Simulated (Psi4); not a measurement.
# AlCl2F (SMILES [F][Al]([Cl])[Cl]): PBE/6-311+G(d,p)

Aim: the energy change on altering one bond length of AlCl2F at PBE/6-311+G**, from 2 runs. 

The results are computed with Psi4 1.11.

### Step 1. The molecule

AlCl2F: 4 atoms, total charge 0, spin state singlet. SMILES: `[F][Al]([Cl])[Cl]`. Geometry: a GFN2-xTB relaxation, a rough one for these elements and not checked as a minimum.

Bond lengths: Al1–Cl2 2.019 Å, Al1–Cl3 2.019 Å, Al1–F4 1.655 Å. Angles: Cl2–Al1–Cl3 127.3°, Cl2–Al1–F4 116.4°, Cl3–Al1–F4 116.4°.

### Step 2. A single-point energy at PBE/6-311+G(d,p)

calc.py reads:

```python
import psi4

psi4.set_memory('1600 MB')
psi4.set_num_threads(1)
psi4.core.set_output_file('psi4.out', False)

molecule = psi4.geometry("""
0 1
Al    -0.017680    -0.029510    -0.000030
Cl     1.994930    -0.186520     0.014240
Cl    -1.111650     1.666840    -0.016240
F     -0.865600    -1.450810     0.002030
symmetry c1
no_reorient
no_com
""")

psi4.set_options({
    'basis': '6-311+G**',
    'puream': True,
    'e_convergence': 1e-09,
    'd_convergence': 1e-08,
    'scf_type': 'pk',
    'dft_radial_points': 99,
    'dft_spherical_points': 590,
})

e_tot, wfn = psi4.energy('PBE', return_wfn=True)
psi4.oeprop(wfn, 'MAYER_INDICES', 'MULLIKEN_CHARGES', 'DIPOLE', title='PBE')
print(f'total energy {e_tot:.8f} hartree = {e_tot * 27.211386:.5f} eV')
```

The run is started by

```console
$ python calc.py
```

psi4.out, cut to the lines that bear on the results:

```text
[...]
  Running in c1 symmetry.
[...]
  Nuclear repulsion =  247.327666045466202
[...]
  Multiplicity = 1
[...]
  Nalpha       = 28
  Nbeta        = 28
[...]
    Number of basis functions: 112
[...]
   @RKS iter   1: -1262.16006439103171   -1.47762e-01   6.35955e-03 DIIS/ADIIS
[...]
   @RKS iter  11: -1262.33296822277862   -5.00222e-12   3.64519e-09 DIIS
[...]
    Orbital Energies [Eh]
    ---------------------
    Doubly Occupied:
       1A   -100.708524     2A   -100.708506     3A    -55.444423
       4A    -24.236614     5A     -9.203696     6A     -9.203673
       7A     -7.026159     8A     -7.026137     9A     -7.021533
      10A     -7.021510    11A     -7.020521    12A     -7.020498
      13A     -4.007330    14A     -2.613205    15A     -2.607969
      16A     -2.607804    17A     -1.066444    18A     -0.781150
      19A     -0.770704    20A     -0.441329    21A     -0.391675
      22A     -0.386927    23A     -0.373015    24A     -0.354133
      25A     -0.332764    26A     -0.328797    27A     -0.321639
      28A     -0.308905
[...]
  @RKS Final Energy: -1262.33296822277862
   => Energetics <=
    Nuclear Repulsion Energy =            247.3276660454662021
    One-Electron Energy =               -2240.3621683478968407
    Two-Electron Energy =                 815.8282468720028646
    DFT Exchange-Correlation Energy =     -85.1267127923508156
    Empirical Dispersion Energy =           0.0000000000000000
    VV10 Nonlocal Energy =                  0.0000000000000000
    Total Energy =                      -1262.3329682227786179
[...]
 Multipole Moments:
 ------------------------------------------------------------------------------------
     Multipole            Electronic (a.u.)      Nuclear  (a.u.)        Total (a.u.)
 ------------------------------------------------------------------------------------
 L = 1.  Multiply by 2.5417464519 to convert [e a0] to [Debye]
 Dipole X            :        -13.0262795           13.2196169            0.1933374
 Dipole Y            :        -21.8313112           22.1561318            0.3248206
 Dipole Z            :          0.0298227           -0.0304624           -0.0006397
 Magnitude           :                                                    0.3780055
[...]
  Mulliken Charges: (a.u.)
   Center  Symbol    Alpha    Beta     Spin     Total
       1    AL     6.28049  6.28049  0.00000  0.43901
       2    CL     8.54937  8.54937  0.00000 -0.09874
       3    CL     8.54933  8.54933  0.00000 -0.09865
       4     F     4.62081  4.62081  0.00000 -0.24162
   Total alpha = 28.00000, Total beta = 28.00000, Total charge = -0.00000
  Mayer Bond Indices:
[...]
```

The script printed:

```text
total energy -1262.33296822 hartree = -34349.82966 eV
```

Run time: 15 s. Hardware: 1 thread of Intel Xeon Platinum 8375C at 2.90GHz (Ice Lake), shared host; peak memory 0.61 GiB.

### Step 3. The distorted shape: energy and forces at PBE/6-311+G(d,p)

alcl2f.xyz reads:

```xyz
4
AlCl2F
Al     0.146438    -0.283997     0.002402
Cl     2.159048    -0.441007     0.016672
Cl    -1.111650     1.666840    -0.016240
F     -0.701482    -1.705297     0.004462
```

run.py reads:

```python
import psi4

psi4.set_memory(1600000000)
psi4.set_num_threads(1)
psi4.set_output_file('run.log', False)

with open('alcl2f.xyz') as f:
    atoms = ''.join(f.readlines()[2:])
mol = psi4.geometry('0 1\n' + atoms + 'symmetry c1')

psi4.set_options({
    'basis': '6-311+G**',
    'puream': True,
    'e_convergence': 1e-09,
    'd_convergence': 1e-08,
    'scf_type': 'pk',
    'dft_radial_points': 99,
    'dft_spherical_points': 590,
})

e, wfn = psi4.gradient('PBE', return_wfn=True)
psi4.oeprop(wfn, 'DIPOLE', 'WIBERG_LOWDIN_INDICES', 'LOWDIN_CHARGES')
print('gradient / Eh bohr^-1')
print(e.np.round(6))
print(f'energy = {wfn.energy():.10f} Eh')
```

The run is started by

```console
$ python run.py
```

run.log, cut to the lines that bear on the results:

```text
[...]
  Running in c1 symmetry.
[...]
  Nuclear repulsion =  234.741760077012486
[...]
  Multiplicity = 1
[...]
  Nalpha       = 28
  Nbeta        = 28
[...]
    Number of basis functions: 112
[...]
   @RKS iter   1: -1262.15696557408069   -2.74914e-01   6.23736e-03 DIIS/ADIIS
[...]
   @RKS iter  12: -1262.32190321543385   -1.81899e-12   2.96556e-09 DIIS
[...]
  @RKS Final Energy: -1262.32190321543385
   => Energetics <=
    Nuclear Repulsion Energy =            234.7417600770124864
    One-Electron Energy =               -2214.9968543146051161
    Two-Electron Energy =                 802.9834165283409675
    DFT Exchange-Correlation Energy =     -85.0502255061821870
    Empirical Dispersion Energy =           0.0000000000000000
    VV10 Nonlocal Energy =                  0.0000000000000000
    Total Energy =                      -1262.3219032154338493
[...]
  -Total Gradient:
     Atom            X                  Y                   Z
    ------   -----------------  -----------------  -----------------
       1        0.041684457288    -0.045262428710     0.000511308115
       2       -0.022849770109    -0.002565704175    -0.000136748920
       3       -0.027254619950     0.038564908736    -0.000382645792
       4        0.008427607571     0.009269914872     0.000008092026
[...]
 Multipole Moments:
 ------------------------------------------------------------------------------------
     Multipole            Electronic (a.u.)      Nuclear  (a.u.)        Total (a.u.)
 ------------------------------------------------------------------------------------
 L = 1.  Multiply by 2.5417464519 to convert [e a0] to [Debye]
 Dipole X            :          0.0588600            0.4373103            0.4961703
 Dipole Y            :         -0.9193906            0.8395006           -0.0798900
 Dipole Z            :          0.0050882           -0.0015734            0.0035149
 Magnitude           :                                                    0.5025731
[...]
```

Standard output:

```text
gradient / Eh bohr^-1
[[ 4.1684e-02 -4.5262e-02  5.1100e-04]
 [-2.2850e-02 -2.5660e-03 -1.3700e-04]
 [-2.7255e-02  3.8565e-02 -3.8300e-04]
 [ 8.4280e-03  9.2700e-03  8.0000e-06]]
energy = -1262.3219032154 Eh
```

Wall time 23 s (1 thread of Intel Xeon Platinum 8375C at 2.90GHz (Ice Lake), shared host); peak memory 0.61 GiB.

### Step 4. Results

At PBE/6-311+G**:

| quantity | value |
| --- | --- |
| first shape: total energy | -1262.33297 Eh |
| first shape: dipole moment | 0.96 D |
| first shape: HOMO energy | -8.41 eV |
| first shape: LUMO energy | -2.31 eV |
| first shape: HOMO–LUMO gap | 6.09 eV |
| distorted shape: total energy | -1262.32190 Eh |
| distorted shape: dipole moment | 1.28 D |
| distorted shape: HOMO energy | -7.97 eV |
| distorted shape: LUMO energy | -3.19 eV |
| distorted shape: HOMO–LUMO gap | 4.79 eV |
| distorted shape: largest force on an atom | 3.164 eV/Å |
| energy change with the Al1–Cl3 bond stretched from 2.019 to 2.321 Å | 0.301 eV |

**Reading.** With the Al1–Cl3 bond stretched from 2.019 to 2.321 Å the energy rises by 0.30 eV (6.9 kcal/mol). The first shape isn't relaxed at this level, so the change isn't measured from a minimum.
